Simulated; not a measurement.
# 8 HCl in a periodic box: molecular dynamics

Aim: see how the packed molecules move, order and perhaps react. The start is relaxed first. Runs: 300 steps of 0.5 fs under a Langevin thermostat at 1000 K; 400 steps of 0.5 fs under a Langevin thermostat and barostat at 1000 K and 1 GPa. The molecules were packed at random to 1.187 g/cm³.

All numbers below are computed with an electronic-structure code (DFT PBE+D3(BJ), plane waves, PAW, scalar-relativistic, no spin polarisation).

## 1. The starting structure

The cell holds 16 atoms (Cl8H8): a = 7.417 Å, b = 7.417 Å, c = 7.417 Å, α = 90.00°, β = 90.00°, γ = 90.00°.

Structure file:

```xyz
16
Lattice="7.4169 0.0000 0.0000 0.0000 7.4169 0.0000 0.0000 0.0000 7.4169" Properties=species:S:1:pos:R:3 pbc="T T T"
Cl    6.1182    5.2537    5.9039
H     6.4440    4.4992    4.9226
Cl    2.9794    4.0322    0.6257
H     3.0515    4.7459    1.6858
Cl    2.7531    0.0769    2.8909
H     2.4815    0.4370    4.0888
Cl    0.8095    1.9982    6.3369
H     1.1198    3.0619    5.6960
Cl    4.8651    2.3277    4.9141
H     4.4299    1.1749    5.2605
Cl    6.9905    6.6579    3.2120
H     5.9655    6.9890    3.9034
Cl    6.3515    2.0020    1.4413
H     7.5492    2.0510    1.8900
Cl    3.0695   -0.0421    7.0876
H     2.7469    0.1782    5.8687
```

## 2. Relaxing the start

input.yaml reads:

```yaml
crystal:
  lattice:
    - [7.41686, 0.0, 0.0]
    - [0.0, 7.41686, 0.0]
    - [0.0, 0.0, 7.41686]
  atoms:
    - { symbol: Cl, position: [0.8248979, 0.7083461, 0.7960091] }
    - { symbol: H, position: [0.8688304, 0.6066169, 0.663707] }
    - { symbol: Cl, position: [0.40171, 0.5436493, 0.0843661] }
    - { symbol: H, position: [0.4114267, 0.6398742, 0.2272965] }
    - { symbol: Cl, position: [0.3711882, 0.0103717, 0.389769] }
    - { symbol: H, position: [0.3345808, 0.058925, 0.5512782] }
    - { symbol: Cl, position: [0.1091487, 0.2694171, 0.8543965] }
    - { symbol: H, position: [0.1509784, 0.4128259, 0.7679849] }
    - { symbol: Cl, position: [0.6559503, 0.3138414, 0.662561] }
    - { symbol: H, position: [0.5972738, 0.1584085, 0.7092562] }
    - { symbol: Cl, position: [0.9425193, 0.8976713, 0.4330647] }
    - { symbol: H, position: [0.8043196, 0.9423084, 0.5262908] }
    - { symbol: Cl, position: [0.8563549, 0.2699289, 0.1943312] }
    - { symbol: H, position: [1.017847, 0.2765313, 0.2548248] }
    - { symbol: Cl, position: [0.4138585, -0.0056814, 0.9556121] }
    - { symbol: H, position: [0.3703652, 0.0240219, 0.7912686] }
basis:
  ecutwfc: 420.0
kpoints:
  mp_grid: { grid: [1, 1, 1] }
hamiltonian:
  xc: pbe
  dispersion: d3bj
scf:
  occupations: { method: fermi_dirac, width: 0.05 }
  lower_state_search: "off"
relax:
  f_tol: 0.3
  max_steps: 15
  adjacent_minimum: "off"
```

On the command line:

```
$ dft run input.yaml --threads 1 --pin off --max-ram 3072MiB --backend cpu --events-out ev --progress --plain --runs-dir out
```

The log of the run, shortened:

```text
Warning: RAYON_NUM_THREADS=1 ignored (pool sized by the plan → 1); use --threads N
[...]
Pseudopotentials: kind: paw
Pseudopotential: Cl, paw, valence charge 7, recommended cutoff 420 eV (normal), Cl.paw
Pseudopotential: H, paw, valence charge 1, recommended cutoff 420 eV (normal), H.paw
Functional definition: PBE
[...]
Crystal: 16 atoms, lattice volume = 408.000 Å³
Basis set: ecut = 420 eV, 8025 PW (Γ), exchange–correlation on 100×100×100 points (8 copies of the dense FFT grid, shifted against one another)
Bands: 48, of which v1, the nominal top of the filled ones, is band 32 counted from 1 (31 counted from 0)
Symmetry: 1 space group operations
Space group: P1 (ITA 1), of the structure as read, at distance tolerance 7.4e-5 Å
k-points: 1
[...]
SCF iter   1: F=—  HF=-8769.761787 eV  |F-HF|=—  |Δ(HF+E_count)|=         —  Δρ=2.00e-3  dr2=2.97e-2  ethr=1.77e-3  ⟨swp⟩=6.0  Hψ=215  notcnv=0  defer=6
[...]
relax step   1: F+E_penalty+E_count = -8769.75024746 eV  Δ(F+E_penalty+E_count) = +0.000e0 eV  max|allowed force component| = 6.879e-1 eV/Å  Δτ_max = 0.0000 Å  (6 SCF iters, dr2 threshold 1.00e-4 eV, accepted)
[...]
relax step   4: F+E_penalty+E_count = -8770.69670160 eV  Δ(F+E_penalty+E_count) = -2.947e-1 eV  max|allowed force component| = 6.075e-1 eV/Å  Δτ_max = 0.1929 Å  (5 SCF iters, dr2 threshold 1.00e-4 eV, accepted)
[...]
relax step   5: F+E_penalty+E_count = -8770.89146704 eV  Δ(F+E_penalty+E_count) = -1.948e-1 eV  max|allowed force component| = 6.921e-1 eV/Å  Δτ_max = 0.1949 Å  (7 SCF iters, accepted)
```

## 3. The log goes on: start relaxed

Output, continued:

```text
preconditioner: auto → Resta (q_TF=auto, 2.004 Å⁻¹)  ε∞=2.3  [insulator: Δε(μ)=4.917 eV  Ē_g=12.788 eV  σ=0.050 eV  W_gap=1.00  n_scr=56 (ndim 8)  ℏωp=14.7 eV  f_vac=0.223  D(μ)=0.00/eV (n_scr^D=0)  ε∞_Penn≈2.3]
relax step   6: F+E_penalty+E_count = -8771.04697349 eV  Δ(F+E_penalty+E_count) = -1.555e-1 eV  max|allowed force component| = 8.652e-1 eV/Å  Δτ_max = 0.1951 Å  (7 SCF iters, accepted)
preconditioner: auto → Resta (q_TF=auto, 2.004 Å⁻¹)  ε∞=2.3  [insulator: Δε(μ)=5.005 eV  Ē_g=12.805 eV  σ=0.050 eV  W_gap=1.00  n_scr=56 (ndim 8)  ℏωp=14.7 eV  f_vac=0.223  D(μ)=0.00/eV (n_scr^D=0)  ε∞_Penn≈2.3]
relax step   7: F+E_penalty+E_count = -8771.15931211 eV  Δ(F+E_penalty+E_count) = -1.123e-1 eV  max|allowed force component| = 6.783e-1 eV/Å  Δτ_max = 0.1951 Å  (5 SCF iters, dr2 threshold 1.00e-4 eV, accepted)
preconditioner: auto → Resta (q_TF=auto, 2.004 Å⁻¹)  ε∞=2.3  [insulator: Δε(μ)=5.040 eV  Ē_g=12.803 eV  σ=0.050 eV  W_gap=1.00  n_scr=56 (ndim 8)  ℏωp=14.7 eV  f_vac=0.226  D(μ)=0.00/eV (n_scr^D=0)  ε∞_Penn≈2.3]
relax step   8: F+E_penalty+E_count = -8771.25332908 eV  Δ(F+E_penalty+E_count) = -9.402e-2 eV  max|allowed force component| = 5.335e-1 eV/Å  Δτ_max = 0.2000 Å  (5 SCF iters, dr2 threshold 1.00e-4 eV, accepted)
preconditioner: auto → Resta (q_TF=auto, 2.004 Å⁻¹)  ε∞=2.3  [insulator: Δε(μ)=5.124 eV  Ē_g=12.859 eV  σ=0.050 eV  W_gap=1.00  n_scr=56 (ndim 8)  ℏωp=14.7 eV  f_vac=0.232  D(μ)=0.00/eV (n_scr^D=0)  ε∞_Penn≈2.3]
relax step   9: F+E_penalty+E_count = -8771.34966171 eV  Δ(F+E_penalty+E_count) = -9.633e-2 eV  max|allowed force component| = 2.549e-1 eV/Å  Δτ_max = 0.1967 Å  (5 SCF iters, dr2 threshold 1.00e-4 eV, accepted)
preconditioner: auto → Resta (q_TF=auto, 2.004 Å⁻¹)  ε∞=2.3  [insulator: Δε(μ)=5.157 eV  Ē_g=12.875 eV  σ=0.050 eV  W_gap=1.00  n_scr=56 (ndim 8)  ℏωp=14.7 eV  f_vac=0.230  D(μ)=0.00/eV (n_scr^D=0)  ε∞_Penn≈2.3]
relax step  10: F+E_penalty+E_count = -8771.34966377 eV  Δ(F+E_penalty+E_count) = -2.062e-6 eV  max|allowed force component| = 2.550e-1 eV/Å  Δτ_max = 0.0000 Å  (4 SCF iters, accepted)
preconditioner: auto → Resta (q_TF=auto, 2.004 Å⁻¹)  ε∞=2.3  [insulator: Δε(μ)=5.199 eV  Ē_g=12.885 eV  σ=0.050 eV  W_gap=1.00  n_scr=56 (ndim 8)  ℏωp=14.7 eV  f_vac=0.238  D(μ)=0.00/eV (n_scr^D=0)  ε∞_Penn≈2.3]
relax step  11: F+E_penalty+E_count = -8771.41960726 eV  Δ(F+E_penalty+E_count) = -6.994e-2 eV  max|allowed force component| = 5.347e-1 eV/Å  Δτ_max = 0.1964 Å  (8 SCF iters, accepted)
preconditioner: auto → Resta (q_TF=auto, 2.004 Å⁻¹)  ε∞=2.3  [insulator: Δε(μ)=5.297 eV  Ē_g=12.936 eV  σ=0.050 eV  W_gap=1.00  n_scr=56 (ndim 8)  ℏωp=14.7 eV  f_vac=0.237  D(μ)=0.00/eV (n_scr^D=0)  ε∞_Penn≈2.3]
relax step  12: F+E_penalty+E_count = -8771.48736976 eV  Δ(F+E_penalty+E_count) = -6.776e-2 eV  max|allowed force component| = 2.545e-1 eV/Å  Δτ_max = 0.2000 Å  (5 SCF iters, dr2 threshold 1.00e-4 eV, accepted)
preconditioner: auto → Resta (q_TF=auto, 2.004 Å⁻¹)  ε∞=2.3  [insulator: Δε(μ)=5.290 eV  Ē_g=12.935 eV  σ=0.050 eV  W_gap=1.00  n_scr=56 (ndim 8)  ℏωp=14.7 eV  f_vac=0.233  D(μ)=0.00/eV (n_scr^D=0)  ε∞_Penn≈2.3]
relax step  13: F+E_penalty+E_count = -8771.48737071 eV  Δ(F+E_penalty+E_count) = -9.513e-7 eV  max|allowed force component| = 2.547e-1 eV/Å  Δτ_max = 0.0000 Å  (4 SCF iters, accepted)
preconditioner: auto → Resta (q_TF=auto, 2.004 Å⁻¹)  ε∞=2.3  [insulator: Δε(μ)=5.330 eV  Ē_g=12.941 eV  σ=0.050 eV  W_gap=1.00  n_scr=56 (ndim 8)  ℏωp=14.7 eV  f_vac=0.235  D(μ)=0.00/eV (n_scr^D=0)  ε∞_Penn≈2.3]
relax step  14: F+E_penalty+E_count = -8771.51339865 eV  Δ(F+E_penalty+E_count) = -2.603e-2 eV  max|allowed force component| = 7.170e-1 eV/Å  Δτ_max = 0.1935 Å  (7 SCF iters, accepted)
preconditioner: auto → Resta (q_TF=auto, 2.004 Å⁻¹)  ε∞=2.3  [insulator: Δε(μ)=5.413 eV  Ē_g=12.969 eV  σ=0.050 eV  W_gap=1.00  n_scr=56 (ndim 8)  ℏωp=14.7 eV  f_vac=0.235  D(μ)=0.00/eV (n_scr^D=0)  ε∞_Penn≈2.3]
relax step  15: F+E_penalty+E_count = -8771.54925598 eV  Δ(F+E_penalty+E_count) = -3.586e-2 eV  max|allowed force component| = 2.560e-1 eV/Å  Δτ_max = 0.2000 Å  (5 SCF iters, dr2 threshold 1.00e-4 eV, accepted)
preconditioner: auto → Resta (q_TF=auto, 2.004 Å⁻¹)  ε∞=2.3  [insulator: Δε(μ)=5.397 eV  Ē_g=12.966 eV  σ=0.050 eV  W_gap=1.00  n_scr=56 (ndim 8)  ℏωp=14.7 eV  f_vac=0.234  D(μ)=0.00/eV (n_scr^D=0)  ε∞_Penn≈2.3]
relax step  16: F+E_penalty+E_count = -8771.54925711 eV  Δ(F+E_penalty+E_count) = -1.137e-6 eV  max|allowed force component| = 2.560e-1 eV/Å  Δτ_max = 0.0000 Å  (4 SCF iters, accepted)
[...]
SCF converged after 4 iterations
Free energy (F): -8771.549257 eV
Harris-Foulkes:  -8771.549257 eV  (|F-HF|=1.25e-9)
Internal energy: -8771.549257 eV  (E = F + TS)
E sigma→0 (E₀):  -8771.549257 eV
Fermi energy:    -0.232675 eV
--- Per-component energies (eV) ---
  E_band       = -501.189198
  E_kinetic    = 1384.653610
  E_local      = -3172.254068  (includes V_loc(G=0)·N_el)
  E_nonlocal   = 241.425111
  E_hartree    = 1041.359500
  E_xc         = -920.714455
  E_vxc        = -1057.740923  (∫ρ·V_xc dr)
  E_paw        = -5278.476765  (= ΣΔE_a)
  E_vpaw       = 20.016033  (= ΣTr[D̂ρ^β])
  E_aug_tail   = -0.007964  (compensation charges beyond the density's cutoff)
  E_ewald      = -2066.539898
  E_disp       = -0.994328  (pairwise vdW)
  E_smearing   = -0.000000  (= −TS)
  E_closure    = 0.000000  (closes the sum)
  Σ components = -8771.549257   (vs F -8771.549257, Δ=0.00e0)
--- Forces (eV/Å), atoms counted from 1 ---
  atom   1  Cl    -0.01729471     0.02696943    -0.02134560
  atom   2  H      0.01635684     0.00267131     0.01101093
  atom   3  Cl    -0.00799109     0.24851743    -0.03592452
  atom   4  H     -0.01868514    -0.25596661    -0.00178666
  atom   5  Cl    -0.00740167     0.00661240     0.04796548
  atom   6  H      0.00413954    -0.01023337    -0.03377873
  atom   7  Cl     0.01123883    -0.00479261     0.00237397
  atom   8  H      0.03335532     0.00882986     0.03888032
  atom   9  Cl    -0.01209260    -0.01447921     0.04938424
  atom  10  H      0.02042025     0.01603602    -0.02979212
  atom  11  Cl    -0.00501356     0.02186439     0.00459739
  atom  12  H     -0.00265597    -0.03885518    -0.01869439
  atom  13  Cl     0.01206518    -0.01832679     0.00643885
  atom  14  H     -0.03062446     0.01278243    -0.00565179
  atom  15  Cl     0.00836045     0.00820061    -0.01616458
  atom  16  H     -0.00417580    -0.00983241     0.00248903
  max |Σ_I F_I| component: 2.31e-6 eV/Å
--- Relaxed structure (16 steps of the walk, 16 accepted, 0 SCFs on fresh bases) ---
  F+E_penalty+E_count = -8771.54925711 eV   max|allowed force component| = 2.560e-1 eV/Å
  atoms:
    - { symbol: Cl, position: [0.9663032643848728, 0.6857513759149436, 0.8345104460707072] }
    - { symbol: H, position: [0.8997992298813866, 0.7264039020858142, 0.6759687149683609] }
    - { symbol: Cl, position: [0.39946019694617424, 0.5013683842442823, 0.12827532460238072] }
    - { symbol: H, position: [0.4268359864444153, 0.6715673221571654, 0.09171582321573861] }
    - { symbol: Cl, position: [0.26524913207387024, 0.06338150661385306, 0.35345149936882064] }
    - { symbol: H, position: [0.24502008605797718, 0.13821584037748172, 0.5109062704803842] }
    - { symbol: Cl, position: [0.1378984312114138, 0.19124657672886916, 0.8058582811390267] }
    - { symbol: H, position: [0.17749946092143581, 0.3555268313846352, 0.85229000576389] }
    - { symbol: Cl, position: [0.6651801840240718, 0.25316020493917596, 0.6146562431317297] }
    - { symbol: H, position: [0.6378210678292856, 0.16469482582887085, 0.7645513081601415] }
    - { symbol: Cl, position: [0.7722418695937402, 0.8278286568684117, 0.41599091021534856] }
    - { symbol: H, position: [0.7336991573478752, 0.9894171854348408, 0.47729469413238834] }
    - { symbol: Cl, position: [0.8848880548107936, 0.3359783362388679, 0.20528183919504608] }
    - { symbol: H, position: [1.0218353831589844, 0.2367353653086694, 0.25355810305931936] }
    - { symbol: Cl, position: [0.5245519409786618, -0.047276680167763624, 0.9601071918923639] }
    - { symbol: H, position: [0.3729662543350423, 0.033056866041883445, 0.9176000446043546] }
```

Run time: 20 s. Hardware: 1 thread of Arm Neoverse V2, shared host; peak memory 0.37 GiB.

Step by step:

```
step  energy from step 1 (eV/cell)  largest force component (eV/Å)
   1                        0.0000                          0.6879
   2                       -0.3980                          0.7945
   3                       -0.6518                          1.4407
   4                       -0.9465                          0.6075
   5                       -1.1412                          0.6921
   6                       -1.2967                          0.8652
   7                       -1.4091                          0.6783
   8                       -1.5031                          0.5335
   9                       -1.5994                          0.2549
  10                       -1.5994                          0.2550
  11                       -1.6694                          0.5347
  12                       -1.7371                          0.2545
  13                       -1.7371                          0.2547
  14                       -1.7632                          0.7170
  15                       -1.7990                          0.2560
  16                       -1.7990                          0.2560
```

Step 1 is the start. Steps 10, 13, 16 solve the same geometry again.

Largest move: Cl11, 1.37 Å.

## 4. Run 1

300 steps of 0.5 fs under a Langevin thermostat at 1000 K, from the relaxed start.

input.yaml reads:

```yaml
crystal:
  lattice:
    - [7.41686, 0.0, 0.0]
    - [0.0, 7.41686, 0.0]
    - [0.0, 0.0, 7.41686]
  atoms:
    - { symbol: Cl, position: [0.96630326, 0.68575138, 0.83451045] }
    - { symbol: H, position: [0.89979923, 0.7264039, 0.67596871] }
    - { symbol: Cl, position: [0.3994602, 0.50136838, 0.12827532] }
    - { symbol: H, position: [0.42683599, 0.67156732, 0.09171582] }
    - { symbol: Cl, position: [0.26524913, 0.06338151, 0.3534515] }
    - { symbol: H, position: [0.24502009, 0.13821584, 0.51090627] }
    - { symbol: Cl, position: [0.13789843, 0.19124658, 0.80585828] }
    - { symbol: H, position: [0.17749946, 0.35552683, 0.85229001] }
    - { symbol: Cl, position: [0.66518018, 0.2531602, 0.61465624] }
    - { symbol: H, position: [0.63782107, 0.16469483, 0.76455131] }
    - { symbol: Cl, position: [0.77224187, 0.82782866, 0.41599091] }
    - { symbol: H, position: [0.73369916, 0.98941719, 0.47729469] }
    - { symbol: Cl, position: [0.88488805, 0.33597834, 0.20528184] }
    - { symbol: H, position: [1.02183538, 0.23673537, 0.2535581] }
    - { symbol: Cl, position: [0.52455194, -0.04727668, 0.96010719] }
    - { symbol: H, position: [0.37296625, 0.03305687, 0.91760004] }
basis:
  ecutwfc: 420.0
kpoints:
  mp_grid: { grid: [1, 1, 1] }
hamiltonian:
  xc: pbe
  dispersion: d3bj
scf:
  occupations: { method: fermi_dirac, width: 0.05 }
  lower_state_search: "off"
md:
  timestep: 0.5
  n_steps: 300
  ensemble: nvt_langevin
  temperature: 1000.0
  initial_velocities: maxwell_boltzmann
  seed: 742543
  friction: 0.02
```

On the command line:

```
$ dft run input.yaml --threads 1 --pin off --max-ram 3072MiB --backend cpu --events-out ev --progress --plain --runs-dir out
```

The log of the run, shortened:

```text
Warning: md: disabling space-group detection — thermal motion breaks the input geometry's symmetry, so no spatial operation reduces the k-mesh or symmetrises the density; time reversal is kept, so that k and −k are solved as one point where they differ and the mesh holds both, and exact [...]
Warning: RAYON_NUM_THREADS=1 ignored (pool sized by the plan → 1); use --threads N
[...]
[... 3 set-up lines as earlier in the session ...]
[...]
md step     3: t =     1.50 fs  T =   890.4 K  F+E_penalty+E_count = -8771.43395751 eV  E_kin = 1.841445 eV  (6 SCF iters)
[...]
md step     6: t =     3.00 fs  T =   756.5 K  F+E_penalty+E_count = -8771.27327987 eV  E_kin = 1.564482 eV  (5 SCF iters)
[...]
md step     9: t =     4.50 fs  T =   721.7 K  F+E_penalty+E_count = -8771.38001952 eV  E_kin = 1.492588 eV  (5 SCF iters)
[...]
md step    12: t =     6.00 fs  T =   817.5 K  F+E_penalty+E_count = -8771.46936298 eV  E_kin = 1.690628 eV  (5 SCF iters)
md step    13: t =     6.50 fs  T =   739.9 K  F+E_penalty+E_count = -8771.43702969 eV  E_kin = 1.530261 eV  (5 SCF iters)
```

## 5. The output, continued: dynamics from the start

Output, continued, shortened:

```text
md step    14: t =     7.00 fs  T =   770.4 K  F+E_penalty+E_count = -8771.37268034 eV  E_kin = 1.593256 eV  (5 SCF iters)
[...]
md step    29: t =    14.50 fs  T =   491.6 K  F+E_penalty+E_count = -8771.17475620 eV  E_kin = 1.016771 eV  (5 SCF iters)
[...]
md step    44: t =    22.00 fs  T =   603.3 K  F+E_penalty+E_count = -8771.07579815 eV  E_kin = 1.247631 eV  (5 SCF iters)
[...]
  atom   3  Cl    -1.33387501     0.85709443    -0.56777111
  atom   4  H      1.23763949    -0.93616430     0.67120055
  atom   5  Cl    -0.32755367    -0.14741688     0.07543963
  atom   6  H      0.27570131     0.03274596     0.01228757
  atom   7  Cl    -0.99370353    -0.13961389    -0.03519870
  atom   8  H      0.64565358     0.36482477     0.00315533
[...]
--- MD trajectory: 300 steps, t = 0.0 → 150.0 fs ---
  final state: T = 832.4 K   F+E_penalty+E_count = -8770.54000064 eV   E_kin = 1.721578 eV
```

It took 5.9 min on 1 thread of Arm Neoverse V2, shared host; peak memory 0.38 GiB.

## 6. What the atoms did

One step in 16; energies are changes from step 0; msd is the mean square displacement from the start, the centre of mass held:

```
time (fs)  T (K)  potential energy change (meV/atom)  msd H (Å²)  msd Cl (Å²)
      0.0    938                                 0.0       0.000        0.000
      8.0    668                                22.4       0.056        0.005
     16.0    495                                30.3       0.097        0.014
     24.0    684                                30.0       0.184        0.025
     32.0    568                                46.8       0.310        0.042
     40.0    559                                65.0       0.344        0.057
     48.0    794                                53.8       0.266        0.072
     56.0    732                                61.0       0.231        0.091
     64.0    799                                61.2       0.239        0.111
     72.0    914                                75.0       0.384        0.128
     80.0    778                                82.2       0.631        0.143
     88.0    786                                84.8       0.909        0.158
     96.0   1052                                92.1       1.284        0.172
    104.0    979                               100.3       1.686        0.179
    112.0   1106                                91.4       2.242        0.183
    120.0   1053                                80.7       2.925        0.192
    128.0    907                                71.2       3.289        0.209
    136.0    769                                98.7       3.606        0.230
    144.0    894                                75.3       3.838        0.253
    150.0    832                                63.1       3.649        0.266
```

time (fs), T (K) and a bar:
```
      0.0        938 ######################
      6.5        740 ############
     13.0        539 ###
     19.5        601 ######
     26.0        719 ############
     32.5        467 
     39.0        574 #####
     45.5        718 ###########
     52.0        781 ##############
     58.5        707 ###########
     65.0        871 ###################
     71.5        883 ###################
     78.5        847 #################
     85.0        833 #################
     91.5        886 ###################
     98.0       1036 ##########################
    104.5        962 #######################
    111.0       1122 ##############################
    117.5        989 ########################
    124.0        855 ##################
    130.5        919 #####################
    137.0        889 ###################
    143.5        912 ####################
    150.0        832 #################
```

Pair distribution over the second half of the run:

```
r (Å)  g Cl–Cl  g Cl–H  g H–H
 0.68     0.00    0.00   0.00
 0.84     0.00    0.00   0.00
 1.00     0.00    0.00   0.00
 1.16     0.00    3.24   0.00
 1.32     0.00   10.58   0.00
 1.48     0.00    1.19   0.00
 1.64     0.00    0.00   0.00
 1.80     0.00    0.04   0.00
 1.96     0.00    0.11   0.00
 2.12     0.00    0.09   0.35
 2.28     0.00    0.13   0.27
 2.44     0.00    0.36   0.62
 2.60     0.00    0.77   0.86
 2.76     0.00    0.94   1.25
 2.92     0.00    1.07   0.99
 3.08     0.33    0.85   0.68
 3.24     0.96    0.85   0.81
 3.40     1.34    1.00   0.86
 3.56     1.89    1.11   1.30
```

First peaks of g(r) (not always the tallest), and, where a minimum follows, the mean number of second-named atoms round a first-named one up to the next minimum:

```
pair  peak (Å)  height  minimum (Å)  neighbours
Cl–H      1.32    10.6         1.64         1.0
 H–H      2.76     1.2         3.08         1.2
```

[end of part 1 of 3]
